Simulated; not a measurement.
# MnFePt2: from a guess to a relaxed structure

Aim: relax a trial structure of MnFePt2 and see where it ends.

Computed with an electronic-structure code (DFT PBE, scalar-relativistic, plane waves, PAW, unless a step's input says otherwise).

**1. The structure to begin with**

Symmetry: Amm2, No. 38, orthorhombic system. Conventional cell: a = 3.321 Å, b = 5.365 Å, c = 7.720 Å, α = 90.00°, β = 90.00°, γ = 90.00°. Mn (site symmetry mm2) has 2 Pt at 2.17 Å as nearest neighbours. Around Fe (site symmetry mm2) lie 1 Pt at 2.14 Å. Pt (site symmetry mm2) is surrounded by 2 Pt at 2.01 Å and 2 Mn at 2.17 Å. Pt (site symmetry mm2) is surrounded by 2 Pt at 2.01 Å and 1 Fe at 2.14 Å.

Coordinates:

```cif
data_structure
_symmetry_space_group_name_H-M 'Amm2'
_symmetry_Int_Tables_number 38
_cell_length_a 3.3206
_cell_length_b 5.3652
_cell_length_c 7.7196
_cell_angle_alpha 90.000
_cell_angle_beta 90.000
_cell_angle_gamma 90.000
_cell_volume 137.53
loop_
_atom_site_label
_atom_site_type_symbol
_atom_site_symmetry_multiplicity
_atom_site_Wyckoff_symbol
_atom_site_fract_x
_atom_site_fract_y
_atom_site_fract_z
_atom_site_occupancy
Mn1 Mn 2 b 0.50000 0.50000 0.89941 1
Fe1 Fe 2 b 0.50000 0.50000 0.29447 1
Pt1 Pt 2 a 0.00000 0.50000 0.71840 1
Pt2 Pt 2 b 0.50000 0.50000 0.57224 1
```

Recipe of the guess: random cell by space group and Wyckoff sites (Amm2, No. 38). Lengths come from tabulated atomic sizes and are only a guess.

**2. The guess as it stands, on a coarse mesh**

File input.yaml:

```yaml
crystal:
  lattice:
    - [3.3206449, 0.0, 0.0]
    - [0.0, 2.68261014, 3.85977596]
    - [0.0, -2.68261014, 3.85977596]
  atoms:
    - { symbol: Mn, position: [0.5, 0.39940579, 0.39940579], spin: 4.0 }
    - { symbol: Fe, position: [0.5, 0.7944681, 0.7944681], spin: 4.0 }
    - { symbol: Pt, position: [0.0, 0.21840124, 0.21840124] }
    - { symbol: Pt, position: [0.5, 0.07224188, 0.07224188] }
basis:
  ecutwfc: 420
kpoints:
  mp_grid: { grid: [6, 4, 4] }
hamiltonian:
  xc: pbe
scf:
  occupations: { method: gaussian, width: 0.1 }
  lower_state_search: "off"
output:
  forces: true
  stress: true
  eigenvalues: true
  populations: true
magnetization:
  spin_polarized: true
```

Started as:

```bash
> dft run input.yaml --threads 4 --pin off --max-ram 8192MiB --backend cpu --events-out ev --progress --plain --runs-dir out
```

Standard output, cut to the lines that bear on the results:

```text
[...]
SCF converged after 19 iterations
Magnetization: 6.7819 μB (36.8910 up, 30.1090 down)
Absolute magnetization: 7.0206 μB (∫|ρ↑−ρ↓|, with the PAW one-centre terms)
Spin contamination: 0.2130 ħ² per cell (⟨S²⟩ above its minimum at these occupations)
Per-site moments (μB) at R_I (Å): [(2.9152830574060413, 0.8951388128532511), (2.719233236057497, 0.8845192606489211), (0.2487520119622231, 0.8280568559519658), (0.20978736465107456, 0.8280568559519658)]
Free energy (F): -33412.412617 eV
[...]
E sigma→0 (E₀):  -33412.399330 eV
Entropy (-TS):   -0.026574 eV (-6.644 meV/atom)
Fermi energy:    16.346828 eV
[...]
--- Forces (eV/Å), atoms counted from 1 ---
  atom   1  Mn     0.00000000     0.00000000     9.34004234
  atom   2  Fe    -0.00000000     0.00000000    -4.72526042
  atom   3  Pt     0.00000000     0.00000000    16.36865493
  atom   4  Pt    -0.00000000     0.00000000   -20.98352597
[...]
--- Stress (GPa, compression-positive) ---
      160.937243       0.000000       0.000000
        0.000000     -16.618742       0.000000
        0.000000       0.000000     114.979233
  P = ⅓ Tr σ = 86.4326 GPa (864.326 kbar)
--- Band table (eV; the first three rows and the last of 56) ---
[...]
--- Löwdin populations: 4 sites ---
  site symbol       q [e]    m [muB]
     0     Mn     14.7866     3.3722
     1     Fe     15.7036     2.9719
     2     Pt     17.8740     0.2639
     3     Pt     17.9639     0.2333
  spilling = 0.010029 (of n_electrons = 67.000000)
```

Run time: 7.2 s. Hardware: 4 threads of Intel Xeon Platinum 8259CL at 2.50GHz (Skylake/Cascade Lake), shared host; peak memory 0.51 GiB.

By site:

```csv
atom,moment in the atom's sphere (μB),Löwdin electrons
Mn1,2.92,14.79
Fe2,2.72,15.70
Pt3,0.25,17.87
Pt4,0.21,17.96
```

The Löwdin counts miss 0.67 of the 67 electrons, which the atomic orbitals do not span, so they are no charges.

The probe gives pressure 86.4 GPa, largest force 20.98 eV/Å, gap on this mesh none (metal). A cheap, loose relaxation comes first.

**3. Coarse relaxation**

Changes to input.yaml since step 2:

```diff
@@ -26 +26,6 @@
   spin_polarized: true
+relax:
+  adjacent_minimum: "off"
+  f_tol: 0.04
+  max_steps: 70
+  cell: { stress_tol: 0.4 }
```

Started as:

```bash
> dft run input.yaml --threads 4 --pin off --max-ram 8192MiB --backend cpu --events-out ev --progress --plain --runs-dir out
```

Standard output:

```text
Warning: RAYON_NUM_THREADS=4 ignored (pool sized by the plan → 4); use --threads N
Engine: dft, x86_64-unknown-linux-gnu
Pseudopotentials: kind: paw
Pseudopotential: Mn, paw, valence charge 15, recommended cutoff 420 eV (normal), Mn.paw
Pseudopotential: Fe, paw, valence charge 16, recommended cutoff 420 eV (normal), Fe.paw
Pseudopotential: Pt, paw, valence charge 18, recommended cutoff 420 eV (normal), Pt.paw
Functional definition: PBE
  parameter kappa = 0.804
  parameter beta = 0.06672455060314922
  exchange = pbe_x(kappa = kappa, mu = beta*pi^2/3)
  correlation = pbe_c(beta = beta)
Crystal: 4 atoms, lattice volume = 68.766 Å³
Basis set: ecut = 420 eV, 1351 PW (Γ), exchange–correlation on 48×64×64 points (8 copies of the dense FFT grid, shifted against one another)
Bands: 45, of which v1, the nominal top of the filled ones, is band 34 counted from 1 (33 counted from 0)
Symmetry: 4 space group operations
Space group: Amm2 (ITA 38), of the structure as read, at distance tolerance 4.1e-5 Å
Magnetic group: BNS 38.187 (UNI 285), of the structure as read, at distance tolerance 4.1e-5 Å
k-points: 28 of 96 (time reversal used)
Non-local potential: Mn, projectors of the file, l = 0: 3, l = 1: 2, l = 2: 3, l = 3: 1
Non-local potential: Fe, projectors of the file, l = 0: 3, l = 1: 2, l = 2: 3, l = 3: 1
Non-local potential: Pt, projectors of the file, l = 0: 3, l = 1: 2, l = 2: 2, l = 3: 1
PAW form: soft (Blöchl's): semilocal exchange-correlation on the pseudo side does not see the compensation charge
PAW one-centre angular grid: Mn, 590 points (default); XC on 64 Gauss nodes
PAW one-centre angular grid: Fe, 590 points (default); XC on 64 Gauss nodes
PAW one-centre angular grid: Pt, 590 points (default); XC on 64 Gauss nodes
Initial density: superposition of atomic densities (chi_scale 0.1, normalization cell, long waves kept (reshape's long-wave potential 0.00 eV rms))
Starting moments: Σ|m| = 8 μB on 2 of 4 sites
Initial wavefunctions: pseudopotential atomic-orbital guess
Functional: x = pbe(κ = 0.804, μ = 0.2195149727645171), c = pbe(β = 0.06672455060314922)
SCF iter   1: F=—  HF=-33423.863292 eV  |F-HF|=—  |Δ(HF+E_count)|=         —  Δρ=3.24e-1 (↑1.09e-1 ↓3.24e-1)  dr2=1.65e2  dr2_m=1.10e1  M=3.813 μB ∫|m|=4.310 μB  β_m=0.30  ethr=3.10e-3  ⟨swp⟩=6.2  Hψ=9476  notcnv=0  defer=5
preconditioner: auto → Kerker (q_TF=auto, 2.716 Å⁻¹)  [metal: Δε(μ)=0.021 eV  Ē_g=8.605 eV  σ=0.100 eV  W_gap=0.12  n_scr=26 (ndim 8)  ℏωp=26.5 eV  f_vac=0.006  D(μ)=4.45/eV (n_scr^D=44)]
spin=Collinear: Kerker preconditioning applied to the charge; magnetization (m = ρ↑ − ρ↓) channel mixes plain (no charge-response kernel on spin).
SCF iter   2: F=—  HF=-33417.155173 eV  |F-HF|=—  |Δ(HF+E_count)|=    6.71e0  Δρ=2.65e-1 (↑2.65e-1 ↓2.25e-1)  dr2=1.11e2  dr2_m=1.49e1  M=2.681 μB ∫|m|=3.229 μB  β_m=0.30  ethr=3.10e-3  ⟨swp⟩=4.0  Hψ=6028  notcnv=0  defer=186
SCF iter   3: F=—  HF=-33413.894853 eV  |F-HF|=—  |Δ(HF+E_count)|=    3.26e0  Δρ=8.60e-2 (↑8.60e-2 ↓7.44e-2)  dr2=2.02e1  dr2_m=4.10e-1  M=7.435 μB ∫|m|=7.582 μB  β_m=0.30  ethr=3.10e-3  ⟨swp⟩=3.8  Hψ=5691  notcnv=0  defer=182
SCF iter   4: F=—  HF=-33412.507784 eV  |F-HF|=—  |Δ(HF+E_count)|=    1.39e0  Δρ=4.96e-2 (↑4.96e-2 ↓2.99e-2)  dr2=4.70e0  dr2_m=3.39e-1  M=7.258 μB ∫|m|=7.443 μB  β_m=0.30  ethr=3.10e-3  ⟨swp⟩=2.5  Hψ=4092  notcnv=0  defer=172
SCF iter   5: F=—  HF=-33412.624989 eV  |F-HF|=—  |Δ(HF+E_count)|=   1.17e-1  Δρ=1.33e-1 (↑2.66e-2 ↓1.33e-1)  dr2=1.17e1  dr2_m=3.32e0  M=5.858 μB ∫|m|=6.135 μB  β_m=0.30  ethr=3.10e-3  ⟨swp⟩=2.7  Hψ=4277  notcnv=0  defer=176
SCF iter   6: F=—  HF=-33412.734611 eV  |F-HF|=—  |Δ(HF+E_count)|=   1.10e-1  Δρ=5.00e-2 (↑5.00e-2 ↓4.17e-2)  dr2=7.03e0  dr2_m=7.02e-2  M=7.594 μB ∫|m|=7.774 μB  β_m=0.30  ethr=3.10e-3  ⟨swp⟩=2.7  Hψ=4993  notcnv=0  defer=177
SCF iter   7: F=—  HF=-33412.268180 eV  |F-HF|=—  |Δ(HF+E_count)|=   4.66e-1  Δρ=3.02e-2 (↑3.02e-2 ↓1.47e-2)  dr2=3.35e-1  dr2_m=2.96e-1  M=7.227 μB ∫|m|=7.434 μB  β_m=0.30  ethr=3.10e-3  ⟨swp⟩=2.1  Hψ=3444  notcnv=0  defer=168
SCF iter   8: F=—  HF=-33412.295713 eV  |F-HF|=—  |Δ(HF+E_count)|=   2.75e-2  Δρ=2.39e-2 (↑2.28e-2 ↓2.39e-2)  dr2=1.14e-2  dr2_m=3.39e-1  M=7.044 μB ∫|m|=7.266 μB  β_m=0.30  ethr=5.00e-4  ⟨swp⟩=1.9  Hψ=2732  notcnv=0  defer=168
Mixer restart at iter 8: flushing history
spin-set hold released at iteration 8 (the charge has settled, or the pull on large starting moments outlasts its swing): the magnetisation degrees of freedom join the quasi-Newton model from the next iteration; the mixer history was flushed
SCF iter   9: F=—  HF=-33412.342381 eV  |F-HF|=—  |Δ(HF+E_count)|=   4.67e-2  Δρ=2.39e-2 (↑1.71e-2 ↓2.39e-2)  dr2=5.90e-2  dr2_m=2.61e-1  M=6.951 μB ∫|m|=7.181 μB  β_m=0.65  ethr=1.71e-5  ⟨swp⟩=1.9  Hψ=2659  notcnv=0  defer=168
SCF iter  10: F=—  HF=-33412.454548 eV  |F-HF|=—  |Δ(HF+E_count)|=   1.12e-1  Δρ=1.86e-2 (↑1.52e-2 ↓1.86e-2)  dr2=7.98e-1  dr2_m=5.56e-3  M=7.059 μB ∫|m|=7.289 μB  β_m=0.55  ethr=1.71e-5  ⟨swp⟩=2.5  Hψ=4880  notcnv=0  defer=168
SCF iter  11: F=—  HF=-33412.414569 eV  |F-HF|=—  |Δ(HF+E_count)|=   4.00e-2  Δρ=3.86e-3 (↑3.86e-3 ↓2.81e-3)  dr2=3.21e-2  dr2_m=8.96e-4  M=6.791 μB ∫|m|=7.030 μB  β_m=0.49  ethr=1.71e-5  ⟨swp⟩=2.1  Hψ=5035  notcnv=0  defer=178
SCF iter  12: F=—  HF=-33412.412441 eV  |F-HF|=—  |Δ(HF+E_count)|=   2.13e-3  Δρ=1.91e-3 (↑1.22e-3 ↓1.91e-3)  dr2=3.88e-3  dr2_m=6.06e-4  M=6.787 μB ∫|m|=7.029 μB  β_m=0.63  ethr=1.71e-5  ⟨swp⟩=2.0  Hψ=3744  notcnv=0  defer=178
SCF iter  13: F=—  HF=-33412.412598 eV  |F-HF|=—  |Δ(HF+E_count)|=   1.57e-4  Δρ=1.03e-3 (↑6.15e-4 ↓1.03e-3)  dr2=8.67e-4  dr2_m=1.72e-4  M=6.793 μB ∫|m|=7.032 μB  β_m=0.82  ethr=5.79e-6  ⟨swp⟩=2.1  Hψ=2752  notcnv=0  defer=178
SCF iter  14: F=—  HF=-33412.412643 eV  |F-HF|=—  |Δ(HF+E_count)|=   4.43e-5  Δρ=2.73e-4 (↑1.41e-4 ↓2.73e-4)  dr2=1.10e-4  dr2_m=1.41e-5  M=6.785 μB ∫|m|=7.022 μB  β_m=0.85  ethr=1.29e-6  ⟨swp⟩=2.1  Hψ=2964  notcnv=0  defer=178
SCF iter  15: F=—  HF=-33412.412651 eV  |F-HF|=—  |Δ(HF+E_count)|=   8.40e-6  Δρ=2.66e-4 (↑1.48e-4 ↓2.66e-4)  dr2=1.08e-4  dr2_m=9.51e-6  M=6.782 μB ∫|m|=7.019 μB  β_m=0.93  ethr=1.64e-7  ⟨swp⟩=2.2  Hψ=3144  notcnv=0  defer=178
SCF iter  16: F=—  HF=-33412.412653 eV  |F-HF|=—  |Δ(HF+E_count)|=   2.36e-6  Δρ=8.16e-5 (↑5.47e-5 ↓8.16e-5)  dr2=1.20e-5  dr2_m=2.44e-7  M=6.781 μB ∫|m|=7.018 μB  β_m=0.88  ethr=1.61e-7  ⟨swp⟩=1.1  Hψ=2350  notcnv=0  defer=178
SCF iter  17: F=—  HF=-33412.412617 eV  |F-HF|=—  |Δ(HF+E_count)|=   3.60e-5  Δρ=6.92e-5 (↑2.76e-5 ↓6.92e-5)  dr2=6.81e-6  dr2_m=3.88e-7  M=6.782 μB ∫|m|=7.019 μB  β_m=0.94  ethr=1.80e-8  ⟨swp⟩=2.0  Hψ=2781  notcnv=0  defer=178
SCF iter  18: F=—  HF=-33412.412617 eV  |F-HF|=—  |Δ(HF+E_count)|=   2.46e-7  Δρ=8.62e-6 (↑8.62e-6 ↓6.08e-6)  dr2=1.42e-7  dr2_m=8.38e-9  M=6.782 μB ∫|m|=7.019 μB  β_m=0.97  ethr=1.02e-8  ⟨swp⟩=1.1  Hψ=2345  notcnv=0  defer=178
SCF iter  19: F=-33412.412617 eV  HF=-33412.412617 eV  |F-HF|=2.47e-8  |Δ(HF+E_count)|=   1.45e-8  Δρ=4.57e-6 (↑2.33e-6 ↓4.57e-6)  dr2=3.90e-8  dr2_m=1.41e-9  M=6.782 μB ∫|m|=7.019 μB  ethr=1.49e-10  ⟨swp⟩=10.4  Hψ=10473  notcnv=0
SCF 1 converged in 19 iterations: F = -33412.412617 eV  dr2 = 3.90e-8
relax step   1: F+E_penalty+E_count = -33412.41261698 eV  Δ(F+E_penalty+E_count) = +0.000e0 eV  max|allowed force component| = 2.098e1 eV/Å  Δτ_max = 0.0000 Å  P = +86.433 GPa  Ω = 68.766 Å³  (19 SCF iters, dr2 threshold 1.00e-7 eV, accepted)
[... from here on, the SCF cycles and remarks between the steps are left out, and one step in 2 is shown ...]
relax step   2: F+E_penalty+E_count = -33419.94136220 eV  Δ(F+E_penalty+E_count) = -7.529e0 eV  max|allowed force component| = 4.989e0 eV/Å  Δτ_max = 0.1793 Å  P = +26.167 GPa  Ω = 74.043 Å³  energy of the carried Pulay correction = -3.490e-3 eV  (14 SCF iters, dr2 threshold 4.00e-7 eV, accepted)
relax step   4: F+E_penalty+E_count = -33422.98384693 eV  Δ(F+E_penalty+E_count) = -9.490e-1 eV  max|allowed force component| = 1.154e0 eV/Å  Δτ_max = 0.0965 Å  P = +4.463 GPa  Ω = 70.891 Å³  energy of the carried Pulay correction = -1.437e-3 eV  (17 SCF iters, dr2 threshold 4.00e-7 eV, accepted)
relax step   6: F+E_penalty+E_count = -33423.56882374 eV  Δ(F+E_penalty+E_count) = -1.588e-1 eV  max|allowed force component| = 4.866e-1 eV/Å  Δτ_max = 0.0289 Å  P = -0.638 GPa  Ω = 69.155 Å³  energy of the carried Pulay correction = -2.667e-4 eV  (11 SCF iters, dr2 threshold 4.00e-7 eV, accepted)
relax step   8: F+E_penalty+E_count = -33423.64252956 eV  Δ(F+E_penalty+E_count) = -1.337e-2 eV  max|allowed force component| = 5.982e-2 eV/Å  Δτ_max = 0.0075 Å  P = +0.962 GPa  Ω = 66.747 Å³  energy of the carried Pulay correction = +1.407e-3 eV  (11 SCF iters, dr2 threshold 4.00e-7 eV, accepted)
relax step  10: F+E_penalty+E_count = -33423.70876152 eV  Δ(F+E_penalty+E_count) = -6.198e-2 eV  max|allowed force component| = 3.072e-1 eV/Å  Δτ_max = 0.0509 Å  P = -0.868 GPa  Ω = 65.933 Å³  energy of the carried Pulay correction = +1.986e-3 eV  (13 SCF iters, dr2 threshold 4.00e-7 eV, accepted)
relax step  12: F+E_penalty+E_count = -33424.12453020 eV  Δ(F+E_penalty+E_count) = -1.812e-1 eV  max|allowed force component| = 4.174e-1 eV/Å  Δτ_max = 0.0768 Å  P = +0.174 GPa  Ω = 62.967 Å³  energy of the carried Pulay correction = +4.156e-3 eV  (15 SCF iters, dr2 threshold 4.00e-7 eV, accepted)
relax step  14: F+E_penalty+E_count = -33424.18823800 eV  Δ(F+E_penalty+E_count) = -5.152e-2 eV  max|allowed force component| = 1.898e-1 eV/Å  Δτ_max = 0.0537 Å  P = -0.306 GPa  Ω = 63.625 Å³  energy of the carried Pulay correction = +3.667e-3 eV  (11 SCF iters, dr2 threshold 4.00e-7 eV, accepted)
relax step  16: F+E_penalty+E_count = -33424.19330017 eV  Δ(F+E_penalty+E_count) = +1.214e-4 eV  max|allowed force component| = 3.928e-2 eV/Å  Δτ_max = 0.0034 Å  P = +0.662 GPa  Ω = 63.026 Å³  energy of the carried Pulay correction = +4.113e-3 eV  (9 SCF iters, dr2 threshold 4.00e-7 eV, rejected (line search))
relax step  18: F+E_penalty+E_count = -33424.34772542 eV  Δ(F+E_penalty+E_count) = -1.540e-1 eV  max|allowed force component| = 7.550e-2 eV/Å  Δτ_max = 0.0000 Å  P = +3.352 GPa  Ω = 63.241 Å³  stress off target by 9.51e0 GPa  SCF on the basis re-selected at this cell (its energy is not comparable with the rows above)  (11 SCF iters)
relax step  20: F+E_penalty+E_count = -33424.46739820 eV  Δ(F+E_penalty+E_count) = -5.802e-2 eV  max|allowed force component| = 1.287e-1 eV/Å  Δτ_max = 0.0516 Å  P = +0.582 GPa  Ω = 65.383 Å³  energy of the carried Pulay correction = -1.024e-3 eV  (13 SCF iters, dr2 threshold 4.00e-7 eV, accepted)
relax step  22: F+E_penalty+E_count = -33424.58370558 eV  Δ(F+E_penalty+E_count) = -4.916e-2 eV  max|allowed force component| = 1.197e-1 eV/Å  Δτ_max = 0.0992 Å  P = +0.540 GPa  Ω = 67.809 Å³  energy of the carried Pulay correction = -2.198e-3 eV  (13 SCF iters, dr2 threshold 4.00e-7 eV, accepted)
relax step  24: F+E_penalty+E_count = -33424.59590774 eV  Δ(F+E_penalty+E_count) = -1.169e-3 eV  max|allowed force component| = 5.057e-2 eV/Å  Δτ_max = 0.0178 Å  P = +0.736 GPa  Ω = 67.348 Å³  energy of the carried Pulay correction = -2.052e-3 eV  (10 SCF iters, dr2 threshold 4.00e-7 eV, accepted)
relax step  26: F+E_penalty+E_count = -33424.62263662 eV  Δ(F+E_penalty+E_count) = -2.499e-2 eV  max|allowed force component| = 2.271e-2 eV/Å  Δτ_max = 0.0000 Å  P = +0.661 GPa  Ω = 67.798 Å³  stress off target by 1.87e0 GPa  SCF on the basis re-selected at this cell (its energy is not comparable with the rows above)  (11 SCF iters)
relax step  28: F+E_penalty+E_count = -33424.63555944 eV  Δ(F+E_penalty+E_count) = -3.113e-3 eV  max|allowed force component| = 4.220e-2 eV/Å  Δτ_max = 0.0320 Å  P = -0.131 GPa  Ω = 68.169 Å³  energy of the carried Pulay correction = -2.268e-4 eV  (12 SCF iters, dr2 threshold 4.00e-7 eV, accepted)
relax step  30: F+E_penalty+E_count = -33424.63598058 eV  Δ(F+E_penalty+E_count) = -1.261e-4 eV  max|allowed force component| = 1.330e-2 eV/Å  Δτ_max = 0.0000 Å  P = -0.014 GPa  Ω = 68.061 Å³  stress off target by 5.48e-2 GPa  SCF on the basis re-selected at this cell (its energy is not comparable with the rows above)  (9 SCF iters)
[... 1 line left out ...]
SCF converged after 9 iterations
Magnetization: 7.5780 μB (37.2890 up, 29.7110 down)
Absolute magnetization: 7.8374 μB (∫|ρ↑−ρ↓|, with the PAW one-centre terms)
Spin contamination: 0.1828 ħ² per cell (⟨S²⟩ above its minimum at these occupations)
Per-site moments (μB) at R_I (Å): [(3.5147890466227825, 1.0163779184828134), (3.094575679160773, 1.1014519607944295), (0.40143794620967677, 1.0858425441482722), (0.3046040901110505, 1.0163779184828134)]
Free energy (F): -33424.635981 eV
Harris-Foulkes:  -33424.635981 eV  (|F-HF|=1.60e-9)
Internal energy: -33424.617625 eV  (E = F + TS)
E sigma→0 (E₀):  -33424.626803 eV
Entropy (-TS):   -0.018356 eV (-4.589 meV/atom)
Fermi energy:    15.995068 eV
--- Per-component energies (eV) ---
  E_band       = -997.664575
  E_kinetic    = 1921.621720
  E_local      = -8668.059909  (includes V_loc(G=0)·N_el)
  E_nonlocal   = 872.066592
  E_hartree    = 3480.580664
  E_xc         = -751.180076
  E_vxc        = -897.492960  (∫ρ·V_xc dr)
  E_paw        = -21581.913349  (= ΣΔE_a)
  E_vpaw       = -1186.964896  (= ΣTr[D̂ρ^β])
  E_aug_tail   = 0.001225  (compensation charges beyond the density's cutoff)
  E_ewald      = -8697.734492
  E_smearing   = -0.018356  (= −TS)
  E_closure    = 0.000000  (closes the sum)
  Σ components = -33424.635981   (vs F -33424.635981, Δ=0.00e0)
--- Forces (eV/Å), atoms counted from 1 ---
  atom   1  Mn    -0.00000000     0.00000000    -0.01329408
  atom   2  Fe    -0.00000000     0.00000000     0.00417129
  atom   3  Pt     0.00000000    -0.00000000     0.00874903
  atom   4  Pt     0.00000000     0.00000000     0.00038723
  max |Σ_I F_I| component: 1.35e-5 eV/Å
--- Stress (GPa, compression-positive) ---
       -0.054801       0.000000      -0.000000
        0.000000       0.036622      -0.000000
       -0.000000      -0.000000      -0.023001
  P = ⅓ Tr σ = -0.0137 GPa (-0.137 kbar)
--- Band table (eV; the first three rows and the last of 56) ---
[... 4 lines left out ...]
--- Relaxed structure (27 steps of the walk, 26 accepted, 3 SCFs on fresh bases) ---
  F+E_penalty+E_count = -33424.63598058 eV   max|allowed force component| = 1.330e-2 eV/Å   (the final SCF, on the basis selected at the relaxed cell)
  cell:  # Å, volume = 68.0613 Å³
    - [2.7042798113426554, -1.3346631594212393e-32, 1.6382960477664223e-16]
    - [1.9042854297765618e-16, 2.2001142992732925, 5.71969766275843]
    - [1.9042854297765618e-16, -2.2001142992732925, 5.71969766275843]
  atoms:
    - { symbol: Mn, position: [0.5, 0.43076346926028364, 0.43076346926028364] }
    - { symbol: Fe, position: [0.5, 0.7926898179340228, 0.7926898179340228] }
    - { symbol: Pt, position: [5.7791832259579295e-18, 0.23332902317261064, 0.23332902317261064] }
    - { symbol: Pt, position: [0.5, 0.027734699633083178, 0.027734699633083178] }
--- Löwdin populations: 4 sites ---
  site symbol       q [e]    m [muB]
     0     Mn     14.5087     3.8402
     1     Fe     15.5716     3.1034
     2     Pt     18.1046     0.4183
     3     Pt     18.1558     0.3100
  spilling = 0.009842 (of n_electrons = 67.000000)
```

Wall time 2.9 min (4 threads of Intel Xeon Platinum 8259CL at 2.50GHz (Skylake/Cascade Lake), shared host); peak memory 0.56 GiB.

The steps of the relaxation:

| step | energy from step 1 (eV/cell) | largest force component (eV/Å) | pressure (GPa) | volume (Å³) |
| --- | --- | --- | --- | --- |
| 1 | 0.0000 | 20.9835 | 86.43 | 68.77 |
| 2 | -7.5287 | 4.9892 | 26.17 | 74.04 |
| 3 | -9.6222 | 2.8333 | 10.87 | 72.71 |
| 4 | -10.5712 | 1.1537 | 4.46 | 70.89 |
| 5 | -10.9974 | 0.7617 | 2.32 | 69.01 |
| 6 | -11.1562 | 0.4866 | -0.64 | 69.16 |
| 7 | -11.2165 | 0.3562 | -1.80 | 68.23 |
| 8 | -11.2299 | 0.0598 | 0.96 | 66.75 |
| 9 | -11.2342 | 0.1071 | 0.30 | 66.76 |
| 10 | -11.2961 | 0.3072 | -0.87 | 65.93 |
| 11 | -11.5307 | 0.6796 | 0.05 | 64.47 |
| 12 | -11.7119 | 0.4174 | 0.17 | 62.97 |
| 13 | -11.7241 | 0.3917 | 0.33 | 62.89 |
| 14 | -11.7756 | 0.1898 | -0.31 | 63.62 |
| 15 | -11.7808 | 0.0413 | -0.36 | 63.35 |
| 16 | -11.7807 | 0.0393 | 0.66 | 63.03 |
| 17 | -11.7811 | 0.0010 | -0.01 | 63.24 |
| 18 | -11.9351 | 0.0755 | 3.35 | 63.24 |
| 19 | -11.9968 | 0.0864 | 2.07 | 64.12 |
| 20 | -12.0548 | 0.1287 | 0.58 | 65.38 |
| 21 | -12.1219 | 0.1211 | 0.57 | 66.63 |
| 22 | -12.1711 | 0.1197 | 0.54 | 67.81 |
| 23 | -12.1821 | 0.0529 | -0.98 | 68.41 |
| 24 | -12.1833 | 0.0506 | 0.74 | 67.35 |
| 25 | -12.1850 | 0.0192 | -0.08 | 67.80 |
| 26 | -12.2100 | 0.0227 | 0.66 | 67.80 |
| 27 | -12.2198 | 0.0992 | 0.18 | 68.01 |
| 28 | -12.2229 | 0.0422 | -0.13 | 68.17 |
| 29 | -12.2232 | 0.0133 | -0.01 | 68.06 |
| 30 | -12.2234 | 0.0133 | -0.01 | 68.06 |

Step 1 is the start. Steps 18, 26, 30 each repeat the geometry before them on a plane-wave basis chosen anew, so the energy can jump there without any move. Step 16 was tried and not accepted.

Lengths and angles in the start's conventional setting:

|  | before | after | change |
| --- | --- | --- | --- |
| a (Å) | 3.321 | 2.704 | -18.6 % |
| b (Å) | 5.365 | 4.400 | -18.0 % |
| c (Å) | 7.720 | 11.439 | +48.2 % |
| volume (Å³/atom) | 17.19 | 17.02 | -1.0 % |
| shortest distance (Å) | 2.007 | 2.464 | +22.7 % |
| space group (0.01 Å) | Amm2 | Amm2 | same |

The run keeps the 4 symmetry operations of the start, so it could not have lowered the symmetry.

Per atom:

```csv
atom,moment in the atom's sphere (μB),Löwdin electrons
Mn1,3.51,14.51
Fe2,3.09,15.57
Pt3,0.40,18.10
Pt4,0.30,18.16
```

The Löwdin counts miss 0.66 of the 67 electrons, which the atomic orbitals do not span, so they are no charges.

(Continued in part 2 of 3.)
